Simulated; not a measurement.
# Sr: the cost of one run

All numbers are computed with the Python package of the program. Level of theory: DFT PBE, plane waves, PAW.

## (1) Starting point

Sr Fm-3m: The structure is cubic, space group Fm-3m (No. 225). The conventional cell has a = 6.080 Å, b = 6.080 Å, c = 6.080 Å, α = 90.00°, β = 90.00°, γ = 90.00°. Around Sr (site symmetry m-3m) lie 12 Sr at 4.30 Å.

NaSr3 Pm-3m: The structure is cubic, space group Pm-3m (No. 221). The conventional cell has a = 5.907 Å, b = 5.907 Å, c = 5.907 Å, α = 90.00°, β = 90.00°, γ = 90.00°. Na (site symmetry m-3m) is surrounded by 12 Sr at 4.18 Å. Sr (site symmetry 4/mmm) has 4 Na at 4.18 Å and 8 Sr at 4.18 Å as nearest neighbours.

NaSr P4/mmm: It takes space group P4/mmm (No. 123, tetragonal). Conventional cell: a = 4.055 Å, b = 4.055 Å, c = 5.735 Å, α = 90.00°, β = 90.00°, γ = 90.00°. Around Na (site symmetry 4/mmm) lie 4 Na at 4.06 Å and 8 Sr at 4.06 Å. Sr (site symmetry 4/mmm) is surrounded by 8 Na at 4.06 Å and 4 Sr at 4.06 Å.

Na3Sr Pm-3m: It takes space group Pm-3m (No. 221, cubic). The conventional cell has a = 5.562 Å, b = 5.562 Å, c = 5.562 Å, α = 90.00°, β = 90.00°, γ = 90.00°. Around Na (site symmetry 4/mmm) lie 8 Na at 3.93 Å and 4 Sr at 3.93 Å. Sr (site symmetry m-3m) has 12 Na at 3.93 Å as nearest neighbours.

Na Fm-3m: It takes space group Fm-3m (No. 225, cubic). The conventional cell has a = 5.390 Å, b = 5.390 Å, c = 5.390 Å, α = 90.00°, β = 90.00°, γ = 90.00°. Na (site symmetry m-3m) has 12 Na at 3.81 Å as nearest neighbours.

The script holds or builds the structure itself.

## (2) The code

Contents of sr_alloy.py:

```python
'''Mixing of Sr and Na on the fcc lattice, after relaxing atoms and volume at fixed cell shape.'''

from collections import Counter
from dataclasses import dataclass

import dft as az
import numpy as np


@dataclass(frozen=True)
class Settings:
    cutoff: int = 520
    k_spacing: float = 0.33
    filling: str = 'gaussian'
    smearing_width: float = 0.1


cfg = Settings()


def fcc(a_site, a):
    return (
        az.Lattice.fcc(a)
        .space_group(225)
        .atom(a_site, [0, 0, 0])
        .primitive()
    )

A_FIRST, A_LAST = 6.08, 5.39


def solve(name, crystal):
    calc = (
        crystal.calculation()
        .functional(az.Functional.PBE)
        .basis(cfg.cutoff)
        .kpoints(spacing=cfg.k_spacing)
        .occupations(cfg.filling, width=cfg.smearing_width)
        .band_table()
    )
    calc = calc.relax(force_tolerance=0.03, max_steps=60, fix_cell=['shape'])
    return calc.run()


def volume_per_atom(outcome):
    return abs(np.linalg.det(outcome.lattice.cell_ang)) / len(outcome.lattice.sites)


def counts(outcome):
    return Counter(site.symbol for site in outcome.lattice.sites)

# ordered cells: the first k mixed sites take the second element
phases = {}
for k in range(4 + 1):
    a = A_FIRST + (A_LAST - A_FIRST) * k / 4
    cell = fcc('Sr', a).conventional().resolved()
    sites = [site.position for site in cell.sites if site.symbol == 'Sr']
    for position in sites[:k]:
        cell = cell.substitution('Na', at=position, replaces='Sr')
    phases[f'Sr{4 - k}Na{k}'] = cell.resolved()

done = {name: solve(name, crystal) for name, crystal in phases.items()}

# mixing quantities against the straight line between the end members, both on this lattice
x = {name: counts(o)['Na'] / (counts(o)['Sr'] + counts(o)['Na']) for name, o in done.items()}
first, last = min(x, key=x.get), max(x, key=x.get)
energy = {name: o.report['energy_sigma0_ev'] / len(o.lattice.sites) for name, o in done.items()}
volume = {name: volume_per_atom(o) for name, o in done.items()}
rows = []
for name in sorted(done, key=x.get):
    line = lambda table: (1 - x[name]) * table[first] + x[name] * table[last]
    rows.append((name, x[name], 1000 * (energy[name] - line(energy)), volume[name], 100 * (volume[name] / line(volume) - 1)))
print('      cell       x(Na)  E_mix (meV/atom)  V (A^3/atom)  excess V (%)')
for row in rows:
    print(f'{str(row[0]):>10}  {row[1]:10.3f}  {row[2]:+16.1f}  {row[3]:12.3f}  {row[4]:+12.2f}')
# a fit of these few cells to Omega x(1 - x); small periodic cells, not a random solution
shape = np.array([row[1] * (1 - row[1]) for row in rows])
print('Omega =', round(float(shape @ [row[2] for row in rows] / (shape @ shape)), 1), 'meV/atom')
```

## (3) The calls as engine input

The package turns the script's settings into the engine's input (first run):

```yaml
crystal:
  lattice:
    - [6.08, 0.0, 0.0]
    - [3.722926269407954e-16, 6.08, 0.0]
    - [3.722926269407954e-16, 3.722926269407954e-16, 6.08]
  atoms:
    - { symbol: Sr, position: [0.0, 0.0, 0.0] }
    - { symbol: Sr, position: [0.0, 0.5, 0.5] }
    - { symbol: Sr, position: [0.5, 0.0, 0.5] }
    - { symbol: Sr, position: [0.5, 0.5, 0.0] }
basis:
  ecutwfc: 520.0
kpoints:
  mp_grid:
    kspacing: 0.33
hamiltonian:
  xc: pbe
scf:
  occupations:
    method: gaussian
    width: 0.1
relax:
  f_tol: 0.03
  max_steps: 60
  cell:
    fix: [shape]
output:
  eigenvalues: true
```

## (4) Launch

Command:

```console
$ python sr_alloy.py
```

What time and memory should one allow on 1 thread of Arm Neoverse V2, shared host?

About 96 s, with a peak of 0.55 GiB.
